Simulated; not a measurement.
Write a Python script for the program's Python interface that makes energies of removing a hydrogen of C3H7FSi, SMILES C=C[SiH](C)F. Settings (for the species named): r2SCAN, STO-3G basis, multiplicity 1.

```xyz
12

C    -2.0035   -0.5264   -0.1338
C    -1.1611    0.4807   -0.3972
Si    0.4373    0.7202    0.4091
C     1.7692   -0.5678   -0.0583
F     1.0361    2.1361   -0.0709
H    -1.8908   -1.2363    0.6021
H    -2.9627   -0.5160   -0.6906
H    -1.3304    1.2512   -1.1574
H     0.2956    0.7605    1.9383
H     2.6665   -0.3958    0.4435
H     1.3479   -1.5741    0.2699
H     1.8730   -0.5875   -1.1206
```

Script `bde.py`:
```python
"""X-H bond energies of C3H7FSi without relaxation."""

import dft as az
from ase import Atoms


def energy(molecule, charge=0, unpaired=0):
    calc = molecule.calculation().basis(gaussian="STO-3G").functional("r2scan")
    if charge:
        calc = calc.charge(charge)
    if unpaired:
        calc = calc.spin("collinear", total=unpaired)
    report = calc.run(threads=1).report
    if report["published_state_doubts"]:
        print("  doubts:", report["published_state_doubts"])
    return report["free_energy_ev"]

def without(molecule, index):
    rest = az.Crystal.molecule()
    for i, site in enumerate(molecule.cartesian_sites):
        if i != index:
            rest = rest.atom(site.symbol, site.position_ang)
    return rest

atoms = Atoms(["C", "C", "Si", "C", "F", "H", "H", "H", "H", "H", "H", "H"], positions=[
    [-2.0035, -0.5264, -0.1338],
    [-1.1611, 0.4807, -0.3972],
    [0.4373, 0.7202, 0.4091],
    [1.7692, -0.5678, -0.0583],
    [1.0361, 2.1361, -0.0709],
    [-1.8908, -1.2363, 0.6021],
    [-2.9627, -0.516, -0.6906],
    [-1.3304, 1.2512, -1.1574],
    [0.2956, 0.7605, 1.9383],
    [2.6665, -0.3958, 0.4435],
    [1.3479, -1.5741, 0.2699],
    [1.873, -0.5875, -1.1206],
])
geometry = az.Crystal.molecule_from_ase(atoms)

whole = energy(geometry, 0)
hydrogen = energy(az.Crystal.molecule().atom("H", (0, 0, 0)), 0, 1)
print(f"E(molecule) = {whole:.5f} eV, E(H) = {hydrogen:.5f} eV")
for index in [6, 7, 8]:
    radical = energy(without(geometry, index), 0, 1)
    print(f"H{index}: homolysis {23.060548 * (radical + hydrogen - whole):.1f} kcal/mol")
    anion = energy(without(geometry, index), -1)
    print(f"H{index}: loss of a proton {23.060548 * (anion - whole):.1f} kcal/mol")
```

`python bde.py` gives:
```text
E(molecule) = -13646.93247 eV, E(H) = -12.69301 eV
H6: homolysis 135.2 kcal/mol
H6: loss of a proton 522.2 kcal/mol
H7: homolysis 132.7 kcal/mol
H7: loss of a proton 507.5 kcal/mol
H8: homolysis 115.5 kcal/mol
H8: loss of a proton 502.4 kcal/mol
```

Caveats:
- The settings weren't tested for convergence.
- The geometry is a force-field or estimated start, not a minimum of this method, and the basis set is short of its limit. All parts are taken at fixed geometry, without zero-point energy.
- Anions want diffuse functions, which this basis lacks.
- The whole script took 26 s on 1 thread of Arm Neoverse V1, with other jobs on the host, peak memory 0.24 GiB.
